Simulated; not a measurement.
I need vertical and adiabatic energies of changing the electron count of ClH₂In, SMILES [Cl][InH2]. Use the Python package of the program (0.2.0). Use (for the species named): B3LYP, def2-SVP basis, multiplicity 1.

```xyz
4

Cl   -1.8258    0.5821   -1.0133
In    0.0419    0.0963    0.0045
H     0.5685   -1.7068    0.0436
H     1.2710    0.9681    0.9449
```

The script, `adiabatic_clh2in.py`:
```python
# -*- coding: utf-8 -*-
"""Vertical and adiabatic ionisation of ClH2In."""

import itertools

import dft as az
from ase.data import atomic_numbers, covalent_radii
import numpy as np

GEOMETRY = """
Cl   -1.82580    0.58210   -1.01330
In    0.04190    0.09630    0.00450
H     0.56850   -1.70680    0.04360
H     1.27100    0.96810    0.94490
"""

clh2in = az.Crystal.molecule()
for line in GEOMETRY.strip().splitlines():
    symbol, *xyz = line.split()
    clh2in = clh2in.atom(symbol, [float(v) for v in xyz])

model = clh2in.calculation()
model = model.basis(gaussian="def2-SVP")
model = model.functional("B3LYP")
model = model.accuracy("medium")
model = model.scf(lower_state_search="standard")
symbols = [site.symbol for site in clh2in.cartesian_sites]
start = np.array([site.position_ang for site in clh2in.cartesian_sites], dtype=float)
rep = model.relax(force_tolerance=0.01, max_steps=100).run(threads=1).report
end = np.array(rep["positions_ang"])

minimum = az.Crystal.molecule()
for symbol, place in zip(symbols, end):
    minimum = minimum.atom(symbol, place.tolist())
ion = minimum.calculation()
ion = ion.basis(gaussian="def2-SVP")
ion = ion.functional("B3LYP").accuracy("medium")
ion = ion.scf(lower_state_search="standard")
ion = ion.charge(1)
ion = ion.spin("collinear", total=1)
vertical = ion.run(threads=1).report
settled = ion.relax(force_tolerance=0.01, max_steps=80).run(threads=1).report
print(f"vertical ionisation energy   {vertical['free_energy_ev'] - rep['free_energy_ev']:.3f} eV")
print(f"adiabatic, no zero point     {settled['free_energy_ev'] - rep['free_energy_ev']:.3f} eV")
print(f"relaxation energy of the ion {vertical['free_energy_ev'] - settled['free_energy_ev']:.3f} eV")
ionised = np.array(settled["positions_ang"])
# pairs closer than 1.2 times the sum of covalent radii, before or after
radius = [covalent_radii[atomic_numbers[s]] for s in symbols]
span = lambda where, i, j: np.linalg.norm(where[i] - where[j])
bonded = [(i, j) for i, j in itertools.combinations(range(len(symbols)), 2) if min(span(end, i, j), span(ionised, i, j)) < 1.2 * (radius[i] + radius[j])]
print("pair        before    after (A)")
for i, j in bonded:
    print(f"{symbols[i]}{i}-{symbols[j]}{j}".ljust(10), f"{span(end, i, j):8.4f} {span(ionised, i, j):8.4f}")
```

```console
$ python adiabatic_clh2in.py
vertical ionisation energy   10.297 eV
adiabatic, no zero point     10.160 eV
relaxation energy of the ion 0.138 eV
pair        before    after (A)
Cl0-In1      2.3827   2.7409
In1-H2       1.7213   1.6889
In1-H3       1.7212   1.6889
```

Notes:
- The settings weren't tested for convergence.
- The energies are electronic: no zero-point or thermal terms, and the basis set is short of its limit. The product may relax into another structure. The relaxation finds the nearest minimum, so the adiabatic value is an upper bound.
- def2 sets replace the cores of elements past krypton by effective core potentials.
- b3lyp holds the VWN-RPA fit, as in Gaussian; the form of ORCA and Turbomole is b3lyp5.
- Finished in 63 s on 1 thread of Arm Neoverse N1, on a shared host, peak memory 0.23 GiB.
